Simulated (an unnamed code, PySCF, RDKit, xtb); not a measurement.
# Solving BSi2H3O, step by step

Task: start from the formula BSi2H3O, draw up candidate structures, narrow them down in stages, and characterise the one that lies lowest at 298.15 K.

The funnel: GFN2-xTB relaxations, single points with a density functional, relaxations at PBE0-D3(BJ)/def2-SVP, harmonic vibrations, and a last energy at a higher level. All values are calculated.

7 further runs of the same task are left out: 7 set aside as unsound or not needed.

## Step 1: Drawing up candidates

All bonding patterns within simple valence rules are listed by program: one Lewis structure each, at most two rings and one unusual centre or charged pair. O–O, O–halogen and N–halogen bonds and N–N–N chains are not drawn. That gives 136 candidates.

c005 B1O[SiH2][Si]1; c007 [BH2-]1[Si+]2O[Si@H]12; c023 B[Si](O)=[Si] (triplet); c032 OB[SiH]=[Si] (triplet); c049 [BH2-]1O[SiH]=[Si+]1; c059 B=[O+][Si-]=[SiH2]; c084 O=[Si]1[BH2-][SiH+]1; c088 O=[Si@@H-]1[B+][SiH2]1; c094 B=[Si]=[SiH]O; c097 O[Si]1=[Si+][BH2-]1; c100 [SiH]OB=[SiH2]; c115 [SiH]B1O[SiH2]1 (triplet); c119 B[Si]#[Si]O; c128 [SiH2+][Si@@H-]1=BO1; c137 O/[SiH]=B/[SiH] (triplet); c145 B1O[Si][SiH2]1 (triplet); c154 O=B[SiH]=[SiH2]; c156 O[Si]B=[SiH2]; c159 O[Si@@H]1B=[SiH]1; c164 B[Si@@H]1O[Si]1 (triplet); c178 B[SiH]=[Si]=O; c180 B[Si](O)=[Si]; c182 [SiH3][Si]1=BO1; c187 O/[SiH]=B/[SiH]; c197 BO[SiH]=[Si] (triplet); c200 O1[B@@H-]2[SiH+][Si@H]12; c202 B[Si][SiH]=O; c207 B#[Si][SiH-][OH2+]; c229 B#[Si]O[SiH3]; c230 B[Si](=O)[SiH]; c236 O/[SiH]=B\[SiH] (triplet); c239 O/B=[SiH]/[SiH]; c246 O=[SiH]B=[SiH2]; c247 B[O+]1[Si-]=[SiH]1; c251 B=[SiH]O[SiH]; c257 B=[SiH]O[SiH] (triplet); c264 B#[Si-](O)[SiH2+]; c269 [B]O[SiH]=[SiH2] (triplet); c276 OB1[Si][SiH2]1; c288 B1O[SiH2][Si]1 (triplet); and 96 more.

Candidates are built by distance geometry, with a force field where one applies, in up to four conformers (letters a to d). 16 starts with atoms placed at random are added, to find patterns that the rules miss.

## Step 2: First filter: tight binding

All 164 starts are relaxed the same way. One of them, c182a (enumerated, embedded by distance geometry and UFF), in full:

Contents of start.xyz:

```xyz
7
c182a
B     -1.496877     0.451359     3.851039
O     -2.259792     0.966039     3.726311
Si    -2.124982     0.767001    -0.123913
Si    -1.746011     0.560907     2.135831
H     -1.028587     0.014211    -0.826294
H     -3.417324     0.221965    -0.429980
H     -2.027392     2.146908    -0.515500
```

Launch:

```
$ xtb start.xyz --gfn 2 --opt
```

What it wrote (excerpt; [...] marks lines left out):

```text
* xtb version 6.7.1
[...]
          :  # basis functions                  31          :
[...]
          :  # electrons                        20          :
[...]
          :  Hamiltonian                  GFN2-xTB          :
[...]
          :  net charge                          0          :
          :  unpaired electrons                  0          :
[...]
   *** convergence criteria satisfied after 25 iterations ***
[...]
   *** GEOMETRY OPTIMIZATION CONVERGED AFTER 28 ITERATIONS ***
[...]
   *** convergence criteria satisfied after 3 iterations ***
[...]
         ::                     SUMMARY                     ::
         :::::::::::::::::::::::::::::::::::::::::::::::::::::
         :: total energy             -10.212147779798 Eh    ::
         :: gradient norm              0.000691118971 Eh/a0 ::
         :: HOMO-LUMO gap              1.285329424980 eV    ::
         ::.................................................::
         :: SCC energy               -10.279432941469 Eh    ::
         :: -> isotropic ES            0.040537682791 Eh    ::
         :: -> anisotropic ES         -0.007530938811 Eh    ::
         :: -> anisotropic XC         -0.016187203476 Eh    ::
         :: -> dispersion             -0.004947150158 Eh    ::
         :: repulsion energy           0.067285161671 Eh    ::
         :: add. restraining           0.000000000000 Eh    ::
         :: total charge              -0.000000000000 e     ::
         :::::::::::::::::::::::::::::::::::::::::::::::::::::
[...]
        10        2.0000           -0.3008555              -8.1867 (HOMO)
        11                         -0.2536206              -6.9014 (LUMO)
[...]
     #   Z          covCN         q      C6AA      α(0)
     1   5          1.730     0.139    40.165    13.355
     2   8          1.553    -0.454    22.000     6.328
     3  14          3.691     0.364   100.629    19.215
     4  14          2.655     0.371   180.885    29.535
     5   1          0.914    -0.161     8.280     4.501
     6   1          0.913    -0.161     8.269     4.498
     7   1          0.915    -0.099     5.515     3.673
[...]
     #   Z sym  total        # sym  WBO       # sym  WBO       # sym  WBO
 ---------------------------------------------------------------------------
     1   5      2.251 --     2      1.304     4      0.777     3      0.152
     2   8      2.326 --     1      1.304     4      1.002
     3  14      3.831 --     4      1.013     6      0.883     5      0.883
                             7      0.881     1      0.152
     4  14      2.898 --     3      1.013     2      1.002     1      0.777
     5   1      0.974 --     3      0.883
     6   1      0.974 --     3      0.883
     7   1      0.990 --     3      0.881
 ---------------------------------------------------------------------------
[...]
molecular dipole:
                 x           y           z       tot (Debye)
 q only:        0.127      -1.105       0.394
   full:       -0.052      -0.069      -0.836       2.136
molecular quadrupole (traceless):
[...]
          | TOTAL ENERGY              -10.212147779798 Eh   |
          | GRADIENT NORM               0.000691118971 Eh/α |
          | HOMO-LUMO GAP               1.285329424980 eV   |
           -------------------------------------------------
[...]
```

## Step 3: What the search left

154 of the 164 relaxations converged; 47 ended on a minimum already found. 107 distinct structures remain, the lowest 22 here:

```csv
label,start,SMILES after,spin,energy (kcal/mol),note
c592b,drawn,BO[SiH]=[Si],singlet,0.0,
c592a,drawn,BO[SiH]=[Si],singlet,1.1,
c759a,drawn,[O][Si][BH][SiH2] ‡,singlet,1.2,bonds changed
c743a,drawn,BO[Si]#[SiH],singlet,7.8,
c687,random and drawn,[BH2][O][Si][SiH] ‡,singlet,7.9,
c768a,drawn,B1[Si@@H]2O[Si@H]12,singlet,10.8,
c885b,drawn,[BH2]1[O][Si][SiH]1 ‡,singlet,11.7,
c007a,drawn,[BH2]1[Si][O][SiH]1 ‡,singlet,12.5,
c612a,drawn,B[Si][SiH]=O,singlet,15.6,bonds changed
c197b,drawn,BO[SiH]=[Si],triplet,15.7,
c445a,drawn,O=[SiH]B[SiH],singlet,17.1,bonds changed
c178a,drawn,B[SiH]=[Si]=O,singlet,17.8,
c650a,drawn,B1O[Si][SiH2]1,singlet,18.0,bonds changed
c197a,drawn,BO[SiH]=[Si],triplet,19.6,
c005a,drawn,B1O[SiH2][Si]1,singlet,20.1,
c892,random and drawn,O=[SiH]B[SiH],singlet,20.7,
c660,random,[BH3][Si][O][Si] ‡,singlet,20.9,
c929a,drawn,O=B[SiH2][SiH],singlet,22.0,
c907a,drawn,[BH3][Si][Si][O] ‡,singlet,22.2,
c084a,drawn,[O][Si]1[BH2][SiH]1 ‡,singlet,22.3,
c756a,drawn,B1[Si]O[SiH2]1,singlet,22.6,
c293a,drawn,B[Si@@H]1O[Si]1,singlet,22.7,
```

‡ marks the bonded skeleton alone, with all bonds drawn single: no Lewis structure was assigned that passes a check against the bond lengths.

GFN2-xTB has no spin polarisation, so it can't rank spin states and is rough for open shells.

## Step 4: Second filter: single points

A choice of the minima (the low ones first, few conformers of a pattern, up to a cap) and the lowest that fell apart get a single point at r2SCAN-D4/def2-SVP on the tight-binding geometry, and one at HF/STO-3G for comparison. The lowest singlets are also tried as triplets at the same geometry (label ending in t). Within 40 kcal/mol but not screened, among others: c660, c929a, c907a, c084a, c756a, c293a, c763a, c345a, c200a, c230a and 14 more. The first, c592b:

Contents of input.yaml:

```yaml
crystal:
  periodic: [false, false, false]
  atoms:
    - {symbol: B, position_ang: [-1.924084, -1.811289, 0.922925]}
    - {symbol: O, position_ang: [-2.106503, -0.530594, 1.032554]}
    - {symbol: Si, position_ang: [-1.983042, 0.731953, 2.098556]}
    - {symbol: Si, position_ang: [-0.051742, 0.312144, 3.019933]}
    - {symbol: H, position_ang: [-2.021668, -2.317395, -0.138527]}
    - {symbol: H, position_ang: [-1.662946, -2.465246, 1.882032]}
    - {symbol: H, position_ang: [-3.295576, 1.299189, 1.720866]}
basis:
  gaussian:
    orbitals: def2-SVP
hamiltonian:
  xc: r2scan
  dispersion: d4
scf:
  lower_state_search: "off"
```

Launch:

```
$ dft run input.yaml --threads 2 --pin off --max-ram 4350MiB --events-out events.jsonl --progress --plain --runs-dir runs
```

What it wrote (excerpt; [...] marks lines left out):

```text
Warning: RAYON_NUM_THREADS=2 ignored (pool sized by the plan → 2); use --threads N
Functional definition: r2SCAN
  name "r2SCAN"
[...]
863 factors; their error is unknown
[...]
mean field -18515.28533352 eV, -680.4241858959 hartree, gradient 3.9e-6 eV, S^2 0.000000; 0 other end points of the search recorded, 0 dependent functions left out
reference -18515.28534339 eV, -680.4241862584 hartree; 22, 22 occupied and 57, 57 virtual orbitals, 863 factors
Total energy: -18515.32779662 eV, -680.4257463857 hartree
Checks for a lower state left out: stability, starts, cluster_reference, orbital_swaps, neighbouring_geometries, increment
```

Wall time 1.3 s (2 threads of Arm Neoverse V1, shared host).

Relative energies in kcal/mol, each column from its lowest structure that stays in one piece:

```csv
label,SMILES,spin,GFN2-xTB,HF/STO-3G,r2SCAN-D4/def2-SVP
c650a,B1O[Si][SiH2]1,singlet,18.0,0.0,0.0
c005at,B1O[SiH2][Si]1,triplet,–,–,16.0
c005a,B1O[SiH2][Si]1,singlet,20.1,22.6,17.3
c650at,B1O[Si][SiH2]1,triplet,–,–,20.0
c768a,B1[Si@@H]2O[Si@H]12,singlet,10.8,92.5,20.2
c007a,[BH2]1[Si][O][SiH]1 ‡,singlet,12.5,51.3,21.8
c197b,BO[SiH]=[Si],triplet,15.7,50.3,22.8
c885b,[BH2]1[O][Si][SiH]1 ‡,singlet,11.7,38.4,24.0
c197a,BO[SiH]=[Si],triplet,19.6,49.3,26.7
c592a,BO[SiH]=[Si],singlet,1.1,68.9,28.1
c592b,BO[SiH]=[Si],singlet,0.0,68.1,30.4
c759a,[O][Si][BH][SiH2] ‡,singlet,1.2,119.3,30.5
c687,[BH2][O][Si][SiH] ‡,singlet,7.9,37.0,32.4
c768at,B1[Si@@H]2O[Si@H]12,triplet,–,–,36.8
c178a,B[SiH]=[Si]=O,singlet,17.8,112.6,40.3
c743a,BO[Si]#[SiH],singlet,7.8,84.4,46.1
c612a,B[Si][SiH]=O,singlet,15.6,135.8,60.5
c445a,O=[SiH]B[SiH],singlet,17.1,149.9,61.5
c892,O=[SiH]B[SiH],singlet,20.7,152.0,65.4
c715a,[OH2].[Si][B][SiH] ‡,singlet,127.3,223.6,108.8
```

‡ marks the bonded skeleton alone, with all bonds drawn single: no Lewis structure was assigned that passes a check against the bond lengths.

Measured from c650a, GFN2-xTB misplaces c612a by 63 kcal/mol against r2SCAN-D4/def2-SVP, so minima dropped on its energies alone could hide the lowest isomer.

## Step 5: Third filter: density-functional geometries

3 candidates are relaxed at PBE0-D3(BJ)/def2-SVP (chosen among the lowest in one piece, with other spins of them). The first, c650a:

Contents of input.yaml:

```yaml
crystal:
  periodic: [false, false, false]
  atoms:
    - {symbol: B, position_ang: [-2.012143, 1.731636, 0.692840]}
    - {symbol: O, position_ang: [-3.249223, 1.899624, 1.208212]}
    - {symbol: Si, position_ang: [-1.563416, -0.098626, 1.297543]}
    - {symbol: Si, position_ang: [-3.624043, 0.597446, 2.267705]}
    - {symbol: H, position_ang: [-1.523060, 2.622333, 0.097699]}
    - {symbol: H, position_ang: [-0.286562, -0.477523, 1.935131]}
    - {symbol: H, position_ang: [-1.775293, -1.178007, 0.303212]}
basis:
  gaussian:
    orbitals: def2-SVP
total_charge: 0
magnetization:
  spin_polarized: false
  initial_magnetization: 0
hamiltonian:
  xc: pbe0
  dispersion: d3bj
scf:
  lower_state_search: off
relax:
  f_tol: 0.003
```

Launch:

```
$ dft run input.yaml --threads 2 --pin off --max-ram 4350MiB --events-out events.jsonl --progress --plain --runs-dir runs
```

What it wrote (excerpt; [...] marks lines left out):

```text
Warning: RAYON_NUM_THREADS=2 ignored (pool sized by the plan → 2); use --threads N
[...]
Functional definition: PBE0
  name "PBE0"
[...]
814 factors; integrals over basis functions are off by at most 3.7e-4 eV
[...]
mean field -18509.86717844 eV, -680.2250723689 hartree, gradient 2.4e-6 eV, S^2 0.000000; 0 other end points of the search recorded, 0 dependent functions left out
[...]
reference -18509.86720396 eV, -680.2250733069 hartree; 22, 22 occupied and 57, 57 virtual orbitals, 814 factors
relax step   1: F+E_penalty+E_count = -18510.02169476 eV  Δ(F+E_penalty+E_count) = +0.000e0 eV  max|allowed force component| = 1.054e0 eV/Å  Δτ_max = 0.0000 Å  (17 SCF iters, accepted)
[...]
relax step   4: F+E_penalty+E_count = -18510.17837440 eV  Δ(F+E_penalty+E_count) = -4.504e-2 eV  max|allowed force component| = 5.411e-1 eV/Å  Δτ_max = 0.0592 Å  (21 SCF iters, accepted)
[...]
relax step  12: F+E_penalty+E_count = -18510.21354593 eV  Δ(F+E_penalty+E_count) = -2.015e-6 eV  max|allowed force component| = 1.181e-3 eV/Å  Δτ_max = 0.0006 Å  (13 SCF iters, accepted)
Total energy: -18510.21357129 eV, -680.2378020716 hartree
Atom 0 at    -2.023207     1.716080     0.666360 Å, force     0.000515    -0.000030    -0.000215 eV/Å
Atom 1 at    -3.374277     1.696331     0.921690 Å, force    -0.000252    -0.000568     0.000624 eV/Å
Atom 2 at    -1.472070    -0.105447     1.341450 Å, force    -0.000714    -0.000112     0.001181 eV/Å
Atom 3 at    -3.527737     0.697724     2.335233 Å, force     0.000701     0.000342    -0.000741 eV/Å
Atom 4 at    -1.489240     2.728325     0.273612 Å, force    -0.000240     0.000345    -0.000197 eV/Å
Atom 5 at    -0.171933    -0.541592     1.931607 Å, force    -0.000088    -0.000027    -0.000115 eV/Å
Atom 6 at    -1.975276    -1.094538     0.332390 Å, force     0.000078     0.000051    -0.000537 eV/Å
Dipole moment:     0.065277    -0.124756     0.124114 e Å
Checks for a lower state left out: stability, starts, cluster_reference, orbital_swaps, neighbouring_geometries, increment
```

It took 14 s on 2 threads of Arm Neoverse V1, shared host.

Energy change by step (eV): 0.0000, -0.1116, -0.0999, -0.1567, -0.1820, -0.1888, -0.1915, -0.1918, -0.1918, -0.1918, -0.1918, -0.1919.

After the run. Bond lengths: B1–O2 1.375 Å, B1–Si3 2.019 Å, O2–Si4 1.737 Å, Si3–Si4 2.420 Å, B1–H5 1.210 Å, Si3–H6 1.493 Å, Si3–H7 1.500 Å. Some angles: B1–O2–Si4 104.2°, O2–B1–Si3 101.1°, B1–Si3–Si4 66.8°, O2–Si4–Si3 77.4°, O2–B1–H5 120.4°, Si3–B1–H5 138.0°, B1–Si3–H6 129.3°, B1–Si3–H7 106.2°, Si4–Si3–H6 132.4°, Si4–Si3–H7 102.1°.

## Step 6: Ranking at PBE0-D3(BJ)/def2-SVP

```csv
label,spin,r2SCAN-D4/def2-SVP (kcal/mol),"PBE0-D3(BJ)/def2-SVP, relaxed (kcal/mol)",time
c650a,singlet,0.0,0.0,14 s
c005a,singlet,17.3,11.0,20 s
c005at,triplet,16.0,12.6,20 s
```

c650a: Bond lengths: B1–O2 1.375 Å, B1–Si3 2.019 Å, O2–Si4 1.737 Å, Si3–Si4 2.420 Å, B1–H5 1.210 Å, Si3–H6 1.493 Å, Si3–H7 1.500 Å. Some angles: B1–O2–Si4 104.2°, O2–B1–Si3 101.1°, B1–Si3–Si4 66.8°, O2–Si4–Si3 77.4°, O2–B1–H5 120.4°, Si3–B1–H5 138.0°, B1–Si3–H6 129.3°, B1–Si3–H7 106.2°, Si4–Si3–H6 132.4°, Si4–Si3–H7 102.1°.

c005a: Bond lengths: B1–O2 1.355 Å, O2–Si3 1.744 Å, B1–Si4 2.153 Å, Si3–Si4 2.393 Å, B1–H5 1.213 Å, Si3–H6 1.496 Å, Si3–H7 1.497 Å. Some angles: B1–O2–Si3 100.7°, O2–B1–Si4 107.6°, O2–Si3–Si4 86.3°, B1–Si4–Si3 63.5°, O2–B1–H5 120.3°, Si4–B1–H5 132.0°, O2–Si3–H6 108.4°, O2–Si3–H7 108.6°, Si4–Si3–H6 118.5°, Si4–Si3–H7 123.2°.

c005at: Bond lengths: B1–O2 1.352 Å, O2–Si3 1.749 Å, B1–Si4 2.052 Å, Si3–Si4 2.342 Å, B1–H5 1.206 Å, Si3–H6 1.493 Å, Si3–H7 1.493 Å. Some angles: B1–O2–Si3 110.8°, O2–B1–Si4 99.4°, O2–Si3–Si4 78.8°, B1–Si4–Si3 71.0°, O2–B1–H5 124.4°, Si4–B1–H5 136.2°, O2–Si3–H6 108.2°, O2–Si3–H7 108.2°, Si4–Si3–H6 123.1°, Si4–Si3–H7 123.1°.

## Step 7: Are they minima? Harmonic frequencies

The lowest few in one piece go on as finalists. Harmonic vibrations at PBE0-D3(BJ)/def2-SVP test each finalist and give the zero-point energy and the thermal terms. The first, c650a:

Contents of input.yaml:

```yaml
crystal:
  periodic: [false, false, false]
  atoms:
    - symbol: B
      position_ang: [-2.023207, 1.716080, 0.666360]
    - symbol: O
      position_ang: [-3.374277, 1.696331, 0.921690]
    - symbol: Si
      position_ang: [-1.472070, -0.105447, 1.341450]
    - symbol: Si
      position_ang: [-3.527737, 0.697724, 2.335233]
    - symbol: H
      position_ang: [-1.489240, 2.728325, 0.273612]
    - symbol: H
      position_ang: [-0.171933, -0.541592, 1.931607]
    - symbol: H
      position_ang: [-1.975276, -1.094538, 0.332390]
basis:
  gaussian:
    orbitals: def2-SVP
hamiltonian:
  xc: pbe0
  dispersion: d3bj
scf:
  lower_state_search: off
phonons: {}
```

Launch:

```
$ dft run input.yaml --threads 2 --pin off --max-ram 4350MiB --events-out events.jsonl --progress --plain --runs-dir runs
```

What it wrote (excerpt; [...] marks lines left out):

```text
Warning: RAYON_NUM_THREADS=2 ignored (pool sized by the plan → 2); use --threads N
Functional definition: PBE0
  name "PBE0"
[...]
814 factors; integrals over basis functions are off by at most 3.3e-4 eV
[...]
mean field -18510.05856096 eV, -680.2321055470 hartree, gradient 3.4e-7 eV, S^2 0.000000; 0 other end points of the search recorded, 0 dependent functions left out
[...]
reference -18510.05858620 eV, -680.2321064746 hartree; 22, 22 occupied and 57, 57 virtual orbitals, 814 factors
[...]
814 factors; integrals over basis functions are off by at most 3.3e-4 eV
mean field -18510.05843355 eV, -680.2321008648 hartree, gradient 1.3e-6 eV, S^2 0.000000; 0 other end points of the search recorded, 0 dependent functions left out
[...]
reference -18510.05845879 eV, -680.2321017924 hartree; 22, 22 occupied and 57, 57 virtual orbitals, 814 factors
[...]
814 factors; integrals over basis functions are off by at most 3.3e-4 eV
[...]
Total energy: -18510.21357545 eV, -680.2378022245 hartree
Atom 0 at    -2.023207     1.716080     0.666360 Å, force     0.000623    -0.000084    -0.000216 eV/Å
Atom 1 at    -3.374277     1.696331     0.921690 Å, force    -0.000325    -0.000507     0.000611 eV/Å
Atom 2 at    -1.472070    -0.105447     1.341450 Å, force    -0.000722    -0.000072     0.001143 eV/Å
Atom 3 at    -3.527737     0.697724     2.335233 Å, force     0.000659     0.000296    -0.000689 eV/Å
Atom 4 at    -1.489240     2.728325     0.273612 Å, force    -0.000242     0.000350    -0.000210 eV/Å
Atom 5 at    -0.171933    -0.541592     1.931607 Å, force    -0.000074    -0.000024    -0.000108 eV/Å
Atom 6 at    -1.975276    -1.094538     0.332390 Å, force     0.000081     0.000041    -0.000532 eV/Å
Dipole moment:     0.065278    -0.124756     0.124113 e Å
Vibrations: 234.08 322.58 353.34 417.05 480.73 565.67 666.12 717.49 785.76 906.09 1051.44 1190.80 2197.68 2237.64 2618.17 cm⁻¹, zero-point energy 0.914052 eV
Checks for a lower state left out: stability, starts, cluster_reference, orbital_swaps, neighbouring_geometries, increment
```

It took 39 s on 2 threads of Arm Neoverse V1, shared host.

## Step 8: Zero-point energy and free-energy terms

At 298.15 K and 1 atm, ideal gas, rigid rotor and harmonic oscillator:

```
 label          SMILES     spin  point group  lowest mode (cm⁻¹)  zero-point (kcal/mol)  G − E (kcal/mol)
 c650a  B1O[Si][SiH2]1  singlet           C1                 234                   21.1               3.0
 c005a  B1O[SiH2][Si]1  singlet           C1                  51                   21.4               2.6
c005at  B1O[SiH2][Si]1  triplet           Cs                 210                   21.9               3.6
```

Chiral structures get −RT ln 2 for their mirror image.

## Step 9: Energies at the top level

Single points at CCSD(T)/def2-TZVP on the refined geometries decide the order.

c650a, CCSD(T)/def2-TZVP:

Contents of input.yaml:

```yaml
crystal:
  periodic: [false, false, false]
  atoms:
    - {symbol: B, position_ang: [-2.023207, 1.716080, 0.666360]}
    - {symbol: O, position_ang: [-3.374277, 1.696331, 0.921690]}
    - {symbol: Si, position_ang: [-1.472070, -0.105447, 1.341450]}
    - {symbol: Si, position_ang: [-3.527737, 0.697724, 2.335233]}
    - {symbol: H, position_ang: [-1.489240, 2.728325, 0.273612]}
    - {symbol: H, position_ang: [-0.171933, -0.541592, 1.931607]}
    - {symbol: H, position_ang: [-1.975276, -1.094538, 0.332390]}
basis:
  gaussian: {orbitals: def2-TZVP}
total_charge: 0
correlation: {method: ccsd_t, frozen_orbitals: {O: 1, Si: 5, B: 1, H: 0}}
```

Launch:

```
$ dft run input.yaml --threads 2 --pin off --max-ram 4350MiB --events-out events.jsonl --progress --plain --runs-dir runs
```

What it wrote (excerpt; [...] marks lines left out):

```text
Warning: RAYON_NUM_THREADS=2 ignored (pool sized by the plan → 2); use --threads N
Functional definition: HF
  name "HF"
[...]
993 factors; integrals over basis functions are off by at most 1.1e-3 eV
[...]
mean field -18482.19150106 eV, -679.2080099845 hartree, gradient 5.3e-6 eV, S^2 0.000000; 1 other end points of the search recorded, 0 dependent functions left out; unrestricted orbitals would lower it
12 core orbitals not correlated: weight in the atoms' cores, before any rotation towards them, 1.000 or more for the frozen orbitals, at most 0.000 for the correlated occupied ones
reference -18482.19150106 eV, -679.2080099845 hartree; 10, 10 occupied and 132, 132 virtual orbitals, 993 factors
second order -14.56835279 eV of doubles, -0.00000000 eV of singles
cycle   1  -15.01779866 eV  change   -4.5e-1 eV  update   1.2e-1
[...]
cycle  13  -15.66567336 eV  change   -8.5e-6 eV  update   1.6e-5
perturbative correction -0.73385407 eV, -0.0269686395 hartree
Total energy: -18498.59102849 eV, -679.8106815015 hartree
```

It took 18 s on 2 threads of Arm Neoverse V1, shared host; peak memory 1 GiB.

(Part 1 of 2 ends here.)
